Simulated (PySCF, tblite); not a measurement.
**C₄H₉BrSSi₂: geometry, infrared bands and NMR shifts**

Wanted: the infrared bands and NMR shifts of C₄H₉BrSSi₂ (`CC#C[Si@@H](Br)[SiH2]SC`), by calculation.

The runs use tblite 0.8.0 and PySCF 2.14.0, with density-fitted response routines of our own; the level of theory stands in each step. All values are computed, except where a source is named. Atoms are numbered from 0 throughout.

### 1 Starting geometry

17 atoms, charge 0, multiplicity 1; geometry from: force field or distance geometry start.

Bonds of the start (Å): C0–C1 1.46, C1–C2 1.23, C2–Si3 1.81, Si3–Br4 2.26, Si3–Si5 2.20, Si5–S6 2.14, S6–C7 1.84, C0–H8 1.13, C0–H9 1.13, C0–H10 1.09, Si3–H11 1.48, Si5–H12 1.48, Si5–H13 1.48, C7–H14 1.11, C7–H15 1.11, C7–H16 1.11.

### 2 Geometry optimisation with GFN2-xTB

What the job is given:

```
{"job": {"kind": "relax", "xc": "GFN2-xTB", "basis": "xTB"}, "charge": 0, "multiplicity": 1}
C     -3.923700     0.363300     0.799900
C     -2.714500     0.139100     0.010700
C     -1.692100    -0.069400    -0.643600
Si    -0.207200    -0.326000    -1.654700
Br    -0.585600     0.248200    -3.804500
Si     1.432400     0.946700    -0.921000
S      1.740900     0.877000     1.193400
C      3.383100     0.172900     1.611800
H     -4.645700    -0.494900     0.651200
H     -4.507000     1.243000     0.383700
H     -3.644000     0.489700     1.844300
H      0.213300    -1.741600    -1.594300
H      2.687200     0.415300    -1.509100
H      1.297800     2.326400    -1.436300
H      3.286700    -0.670800     2.328700
H      4.001500     1.004400     2.019900
H      3.869900    -0.261700     0.710100
```

Command:

```bash
$ OMP_NUM_THREADS=1 python probes_run.py task.json out
```

The driver reads the jobs from task.json and runs them one after another.

Log:

```text
step      E/eV     max force
  0    -650.90842    3.021
  1    -650.99569    5.969
  2    -651.15648    0.897
  3    -651.19528    0.544
  4    -651.23762    0.588
  5    -651.26985    0.597
  6    -651.29933    0.422
  7    -651.31774    0.284
  8    -651.33176    0.236
  9    -651.34111    0.219
 10    -651.35000    0.194
 11    -651.35782    0.198
 12    -651.36335    0.178
 13    -651.36672    0.126
 14    -651.36939    0.123
 15    -651.37211    0.156
 16    -651.37441    0.145
 17    -651.37585    0.095
 18    -651.37664    0.070
 19    -651.37716    0.058
 20    -651.37769    0.066
 21    -651.37824    0.075
 22    -651.37875    0.078
 23    -651.37923    0.064
 24    -651.37978    0.058
 25    -651.38045    0.076
 26    -651.38117    0.073
 27    -651.38174    0.065
 28    -651.38211    0.047
 29    -651.38238    0.040
 30    -651.38271    0.050
 31    -651.38315    0.060
 32    -651.38368    0.068
 33    -651.38417    0.061
 34    -651.38460    0.060
 35    -651.38510    0.076
 36    -651.38576    0.095
 37    -651.38662    0.103
 38    -651.38767    0.087
 39    -651.38878    0.087
 40    -651.38986    0.087
 41    -651.39098    0.078
 42    -651.39242    0.094
 43    -651.39436    0.140
 44    -651.39678    0.146
 45    -651.39956    0.154
 46    -651.39820    0.306
 47    -651.40452    0.225
 48    -651.40794    0.142
 49    -651.41289    0.102
 50    -651.42260    0.244
 51    -651.42515    0.102
 52    -651.42790    0.094
 53    -651.43057    0.111
 54    -651.43265    0.137
 55    -651.43687    0.178
 56    -651.44267    0.239
 57    -651.44597    0.264
 58    -651.45196    0.206
 59    -651.45498    0.164
 60    -651.45865    0.137
 61    -651.45983    0.112
 62    -651.46196    0.094
 63    -651.46437    0.120
 64    -651.46669    0.136
 65    -651.47050    0.175
 66    -651.47492    0.158
 67    -651.47634    0.279
 68    -651.48078    0.112
 69    -651.48167    0.053
 70    -651.48227    0.042
 71    -651.48248    0.041
 72    -651.48284    0.050
 73    -651.48326    0.052
 74    -651.48371    0.045
 75    -651.48409    0.038
 76    -651.48441    0.050
 77    -651.48475    0.056
 78    -651.48517    0.058
 79    -651.48557    0.046
 80    -651.48584    0.031
 81    -651.48597    0.026
 82    -651.48608    0.022
 83    -651.48619    0.022
 84    -651.48631    0.031
 85    -651.48642    0.037
 86    -651.48655    0.042
 87    -651.48675    0.050
 88    -651.48712    0.062
 89    -651.48774    0.092
 90    -651.48855    0.104
 91    -651.48927    0.076
 92    -651.48967    0.054
 93    -651.48988    0.051
 94    -651.49011    0.043
 95    -651.49036    0.050
 96    -651.49059    0.045
 97    -651.49076    0.027
 98    -651.49086    0.023
 99    -651.49093    0.022
100    -651.49099    0.023
101    -651.49105    0.020
102    -651.49111    0.020
103    -651.49117    0.017
104    -651.49124    0.019
105    -651.49133    0.026
106    -651.49146    0.041
107    -651.49159    0.067
108    -651.49173    0.034
109    -651.49189    0.044
110    -651.49201    0.026
111    -651.49213    0.029
112    -651.49226    0.025
113    -651.49234    0.025
114    -651.49241    0.020
115    -651.49248    0.022
116    -651.49259    0.027
117    -651.49268    0.024
118    -651.49275    0.014
119    -651.49280    0.016
120    -651.49285    0.025
121    -651.49292    0.027
122    -651.49301    0.029
123    -651.49311    0.034
124    -651.49322    0.035
125    -651.49334    0.031
126    -651.49346    0.028
127    -651.49355    0.024
128    -651.49362    0.019
129    -651.49366    0.022
130    -651.49369    0.018
131    -651.49372    0.016
132    -651.49376    0.008
```

Hardware: 1 thread of Arm Neoverse V1, shared host.

The steps of the relaxation: (not every step is listed)

| step | energy from step 0 (eV) | largest force (eV/Å) |
| --- | --- | --- |
| 0 | 0.0000 | 3.0213 |
| 1 | -0.0873 | 5.9688 |
| 2 | -0.2481 | 0.8973 |
| 3 | -0.2869 | 0.5437 |
| 4 | -0.3292 | 0.5879 |
| 5 | -0.3614 | 0.5970 |
| 6 | -0.3909 | 0.4222 |
| 7 | -0.4093 | 0.2836 |
| 8 | -0.4233 | 0.2357 |
| 19 | -0.4687 | 0.0584 |
| 30 | -0.4743 | 0.0500 |
| 41 | -0.4826 | 0.0778 |
| 52 | -0.5195 | 0.0936 |
| 63 | -0.5560 | 0.1204 |
| 74 | -0.5753 | 0.0448 |
| 85 | -0.5780 | 0.0371 |
| 96 | -0.5822 | 0.0453 |
| 107 | -0.5832 | 0.0668 |
| 118 | -0.5843 | 0.0140 |
| 127 | -0.5851 | 0.0235 |
| 128 | -0.5852 | 0.0187 |
| 129 | -0.5852 | 0.0217 |
| 130 | -0.5853 | 0.0181 |
| 131 | -0.5853 | 0.0157 |
| 132 | -0.5853 | 0.0085 |

Distances of close pairs at the start and the end, largest changes first:

| bond | before (Å) | after (Å) | change (Å) |
| --- | --- | --- | --- |
| Si3–Si5 | 2.201 | 2.300 | +0.098 |
| C0–H9 | 1.135 | 1.090 | -0.045 |
| C0–H8 | 1.131 | 1.090 | -0.041 |
| C7–H15 | 1.114 | 1.086 | -0.028 |
| C7–H16 | 1.113 | 1.086 | -0.027 |
| C7–H14 | 1.111 | 1.085 | -0.026 |
| C1–C2 | 1.232 | 1.207 | -0.025 |
| S6–C7 | 1.835 | 1.811 | -0.024 |

The final coordinates are the input of the step that follows.

### 3 Vibrational analysis with GFN2-xTB

What the job is given:

```
{"job": {"kind": "ir", "xc": "GFN2-xTB", "basis": "xTB"}, "charge": 0, "multiplicity": 1}
C     -4.027472     0.449261     0.709808
C     -2.829853     0.162914    -0.038828
C     -1.828486    -0.088462    -0.663374
Si    -0.304522    -0.435641    -1.630303
Br    -0.639251     0.572799    -3.619365
Si     1.630366     0.503963    -0.816236
S      1.958415    -0.428756     1.085689
C      3.507776     0.392027     1.540604
H     -4.712642    -0.396076     0.648809
H     -4.517124     1.332375     0.300291
H     -3.778047     0.631109     1.755070
H     -0.297314    -1.853819    -1.985525
H      2.822327     0.237596    -1.627691
H      1.587639     1.950389    -0.586562
H      3.805319    -0.002719     2.506566
H      3.346031     1.463591     1.611919
H      4.269840     0.170941     0.799217
```

Log:

```text
mode    cm-1     km/mol
  1      11.0      0.02
  2      23.0      3.46
  3      36.8      4.86
  4      48.5      0.71
  5      63.8      7.48
  6      78.0      1.72
  7     109.8      0.42
  8     126.8      0.13
  9     171.3      5.18
 10     204.1     24.23
 11     206.3     26.54
 12     313.7      2.73
 13     320.1      2.60
 14     359.7     28.65
 15     391.2     15.14
 16     467.8     77.70
 17     530.7     28.21
 18     561.8     13.04
 19     580.8     76.85
 20     618.1    654.92
 21     651.9    296.09
 22     702.1    102.11
 23     732.8     11.41
 24     801.6    186.53
 25     952.5      0.15
 26     961.9      8.91
 27    1010.7      5.53
 28    1011.8      5.26
 29    1115.6      0.79
 30    1329.9      3.73
 31    1380.6      5.88
 32    1439.7      7.88
 33    1440.7      8.80
 34    1455.6      3.68
 35    1462.6      8.49
 36    2215.4    219.41
 37    2239.9     53.75
 38    2254.2    336.05
 39    2311.7    308.08
 40    3005.5     11.03
 41    3007.2     11.35
 42    3012.6     12.94
 43    3025.8      7.19
 44    3029.2     11.07
 45    3056.3      2.57
```

Hardware: 1 thread of Arm Neoverse V1, shared host.

The strongest bands and the atoms that carry them (share of the mass-weighted mode):

| cm⁻¹ | km/mol | atoms |
| --- | --- | --- |
| 468 | 77.7 | Si3 42 %, Si5 30 %, S6 11 % |
| 618 | 654.9 | H11 42 %, Si3 23 %, H12 21 % |
| 652 | 296.1 | H11 77 %, Si3 15 % |
| 702 | 102.1 | H13 31 %, H12 29 %, H11 18 %, Si5 13 % |
| 802 | 186.5 | H13 47 %, H12 47 % |
| 2215 | 219.4 | H12 65 %, H13 28 % |
| 2254 | 336.1 | H11 84 %, H13 12 % |
| 2312 | 308.1 | C1 53 %, C2 46 % |

### 4 Shielding tensors: PBE0/pcSseg-1

The job, as its differences from that of step 3:

```diff
@@ -1,2 +1,2 @@
-{"job": {"kind": "ir", "xc": "GFN2-xTB", "basis": "xTB"}, "charge": 0, "multiplicity": 1}
+{"job": {"kind": "nmr", "xc": "PBE0", "basis": "pcSseg-1"}, "charge": 0, "multiplicity": 1}
 C     -4.027472     0.449261     0.709808
```

With the program's defaults for keys left out, this is: GIAO PBE0/pcSseg-1 NMR shielding, non-relativistic, gas phase.

Log:

```text
coarse grid: 69440 points
cycle   1  E = -3707.9238718235  dE = -5.151e-01  |g| = 7.986e-01  |ddm| = 4.208e+00
cycle   2  E = -3707.9176735571  dE =  6.198e-03  |g| = 5.592e-01  |ddm| = 1.301e+00
cycle   3  E = -3707.9793119756  dE = -6.164e-02  |g| = 1.802e-01  |ddm| = 9.079e-01
cycle   4  E = -3707.9871808886  dE = -7.869e-03  |g| = 6.816e-02  |ddm| = 2.576e-01
cycle   5  E = -3707.9881090923  dE = -9.282e-04  |g| = 2.811e-02  |ddm| = 6.656e-02
cycle   6  E = -3707.9883101571  dE = -2.011e-04  |g| = 3.775e-03  |ddm| = 2.620e-02
cycle   7  E = -3707.9883133629  dE = -3.206e-06  |g| = 1.099e-03  |ddm| = 4.942e-03
final grid: 141856 points
cycle   8  E = -3707.9882944546  dE =  1.384e-07  |g| = 1.374e-03  |ddm| = 4.325e-03
cycle   9  E = -3707.9882940276  dE =  4.271e-07  |g| = 1.884e-03  |ddm| = 3.579e-03
cycle  10  E = -3707.9882949487  dE = -9.212e-07  |g| = 3.101e-04  |ddm| = 2.056e-03
cycle  11  E = -3707.9882949735  dE = -2.477e-08  |g| = 5.022e-05  |ddm| = 2.556e-04
cycle  12  E = -3707.9882949741  dE = -5.821e-10  |g| = 8.397e-06  |ddm| = 5.211e-05
converged SCF energy = -3707.9882949741

GIAO shielding tensors (ppm)
atom      isotropic    diamagn.    paramagn.     s11        s22        s33       span
  0 C      180.703     252.190     -71.487    171.817    172.454    197.837     26.021
  1 C       66.981     275.206    -208.225    -26.440    -20.938    248.322    274.762
  2 C      104.427     259.896    -155.470     13.217     29.264    270.799    257.582
  3 Si     390.701     879.354    -488.653    366.742    379.564    425.795     59.053
  4 Br    2699.320    3124.187    -424.868   2434.182   2793.730   2870.047    435.865
  5 Si     396.896     881.453    -484.556    343.773    383.093    463.823    120.050
  6 S      734.268    1061.943    -327.675    641.148    644.887    916.770    275.622
  7 C      169.351     250.945     -81.594    157.805    159.729    190.519     32.714
  8 H       29.533      25.848       3.685     24.392     27.621     36.585     12.193
  9 H       29.513      26.366       3.147     24.342     28.027     36.171     11.828
 10 H       29.527      31.520      -1.993     24.213     28.198     36.171     11.958
 11 H       25.973      28.533      -2.560     22.168     24.412     31.338      9.170
 12 H       27.171      29.932      -2.761     22.907     26.580     32.028      9.121
 13 H       27.064      30.910      -3.846     23.443     26.218     31.530      8.087
 14 H       29.517      28.872       0.644     23.447     26.454     38.649     15.203
 15 H       29.706      30.027      -0.321     24.063     27.777     37.279     13.216
 16 H       29.752      28.556       1.196     24.142     27.660     37.455     13.312
```

Run time: 63 s. Hardware: 1 thread of Arm Neoverse V1, shared host; peak memory 1.1 GiB.

The references, computed at this level on geometries of the same kind, shield at (ppm): ¹H TMS 31.72, ¹³C TMS 186.9, ²⁹Si TMS 349.2, ³³S CS2 504, ⁷⁹Br HBr 2622. Their shielding less the atom's gives the shift. The references are single molecules in the gas phase. Atoms listed in one row are averaged.

| atoms | environment | σ (ppm) | δ (ppm) | δ scaled to CDCl3 |
| --- | --- | --- | --- | --- |
| C1 | alkyne carbon | 67.0 | 119.9 | 115.2 |
| C2 | alkyne carbon | 104.4 | 82.5 | 78.6 |
| C7 | methyl carbon bonded to S | 169.4 | 17.6 | 10.8 |
| C0 | propargylic methyl carbon | 180.7 | 6.2 | 4.2 |
| H11 | hydrogen on a silicon bonded to C, Br, Si | 25.97 | 5.74 | – |
| H13 | hydrogen on a silicon bonded to S, Si | 27.06 | 4.65 | – |
| H12 | hydrogen on a silicon bonded to S, Si | 27.17 | 4.55 | – |
| H8, H9, H10 | hydrogen on a propargylic methyl carbon | 29.52 | 2.19 | 2.17 |
| H14, H15, H16 | hydrogen on a methyl carbon bonded to S | 29.66 | 2.06 | 2.05 |
| Si3 | silicon bonded to C, Br, Si, H | 390.7 | -41.5 | – |
| Si5 | silicon bonded to S, Si, 2 H | 396.9 | -47.7 | – |
| Br4 | bromine bonded to Si | 2699 | -77 | – |
| S6 | sulfur bonded to C, Si | 734 | -231 | – |

The scaled column applies a straight-line fit of computed shieldings to shifts measured in CDCl3, with any fitted terms for Cl, Br or S neighbours (root-mean-square error 0.16 ppm for H, 1.9 ppm for C).

The run also stored atomic charges by several schemes (e):

| atoms | Mulliken | IAO | Hirshfeld | ESP fit |
| --- | --- | --- | --- | --- |
| C0 | -0.16 | -0.44 | -0.09 | -0.52 |
| C1 | -0.13 | 0.03 | -0.01 | 0.18 |
| C2 | -0.40 | -0.39 | -0.19 | -0.28 |
| Si3 | 0.61 | 0.62 | 0.28 | 0.10 |
| Br4 | -0.37 | -0.28 | -0.13 | -0.15 |
| Si5 | 0.30 | 0.40 | 0.22 | 0.23 |
| S6 | -0.30 | -0.18 | -0.10 | -0.19 |
| C7 | -0.39 | -0.50 | -0.11 | -0.55 |

Mayer bond orders: C0–C1 1.18, C1–C2 2.55, C2–Si3 0.99, Si3–Br4 0.88, Si3–Si5 0.90, Si5–S6 0.97, S6–C7 0.99.

Orbitals, density, ELF and potential are computed afterwards from the orbital file.

Frontier orbitals at PBE0/pcSseg-1, with the share of their density that lies nearest to each atom:

| orbital | energy (eV) | lies on |
| --- | --- | --- |
| HOMO | -6.93 | S6 79 % |
| LUMO | -1.17 | Si3 26 %; Br4 14 %; C1, C2 about 10 % each |

ELF in a plane through or near 7 of the atoms.

Values, 10 rows by 14 columns:
```
0.00 0.00 0.00 0.00 0.00 0.00 0.00 0.00 0.00 0.00 0.00 0.00 0.00 0.00
0.00 0.00 0.00 0.00 0.00 0.00 0.00 0.00 0.00 0.00 0.00 0.00 0.00 0.00
0.00 0.00 0.00 0.03 0.00 0.00 0.00 0.00 0.00 0.00 0.08 0.01 0.00 0.00
0.00 0.00 0.25 0.90 0.15 0.49 0.62 0.00 0.00 0.19 1.00 0.58 0.01 0.00
0.00 0.00 0.68 0.69 0.78 0.77 0.69 0.01 0.43 0.59 0.64 0.77 0.24 0.00
0.00 0.00 0.82 0.79 0.15 0.31 0.42 0.30 0.71 0.82 0.60 0.05 0.01 0.00
0.00 0.00 0.00 0.15 1.00 0.50 0.93 0.51 0.63 0.55 0.31 0.00 0.00 0.00
0.00 0.00 0.00 0.07 0.97 0.28 0.06 0.72 0.71 0.19 0.00 0.00 0.00 0.00
0.00 0.00 0.00 0.00 0.00 0.00 0.22 0.80 0.84 0.48 0.00 0.00 0.00 0.00
0.00 0.00 0.00 0.00 0.00 0.00 0.00 0.11 0.15 0.00 0.00 0.00 0.00 0.00
```
The map spans 14.5 Å across and 12.1 Å up, centred on the molecule. Atoms in the plane (x, y in Å): C0 (3.9, 1.1), C1 (2.8, 0.2), C2 (1.9, -0.6), C7 (-3.6, 1.2), H10 (3.6, 2.1), H12 (-2.7, -1.8), H16 (-4.3, 0.4).

On the surface of density 0.002 e/bohr³ the electrostatic potential runs from -0.91 V near S6 to 1.08 V near H11.

### 5 Results

| quantity | value |
| --- | --- |
| strongest single infrared mode (GFN2-xTB) | 618 cm⁻¹, 655 km/mol |
| zero-point energy (GFN2-xTB) | 69.8 kcal/mol |
| ¹³C shifts against TMS (PBE0/pcSseg-1) | 119.9, 82.5, 17.6, 6.2 ppm |
| ¹H shifts against TMS (PBE0/pcSseg-1, means over atoms taken as alike) | 5.74, 4.65, 4.55, 2.19, 2.06 ppm |
| ²⁹Si shifts against TMS (PBE0/pcSseg-1) | -41.5, -47.7 ppm |
| ⁷⁹Br shifts against HBr (PBE0/pcSseg-1) | -77 ppm |
| ³³S shifts against CS2 (PBE0/pcSseg-1) | -231 ppm |
| surface potential, least and greatest | -0.91 V and 1.08 V |

In words: Over 132 steps the energy fell by 0.585 eV; of the close pairs, Si3–Si5 changed most, 2.201 to 2.300 Å. All 45 modes are real, so the xTB geometry is a minimum. The strongest single mode, at 618 cm⁻¹, has its largest shares on H11, Si3 and H12 (the list is cut at 3 atoms). GFN2-xTB is a fitted tight-binding method: band positions and strengths are rough. Its intensities can rank the bands wrongly. At PBE0/pcSseg-1: The widest tensor belongs to Br4: span 436 ppm, with a paramagnetic part of -425 ppm. By nearest atom (PBE0/pcSseg-1), the HOMO sits on S6 79 % and the LUMO on Si3 26 %; Br4 14 %. Spin-orbit coupling is left out, which matters for shieldings and couplings at and beside the heavy atoms.
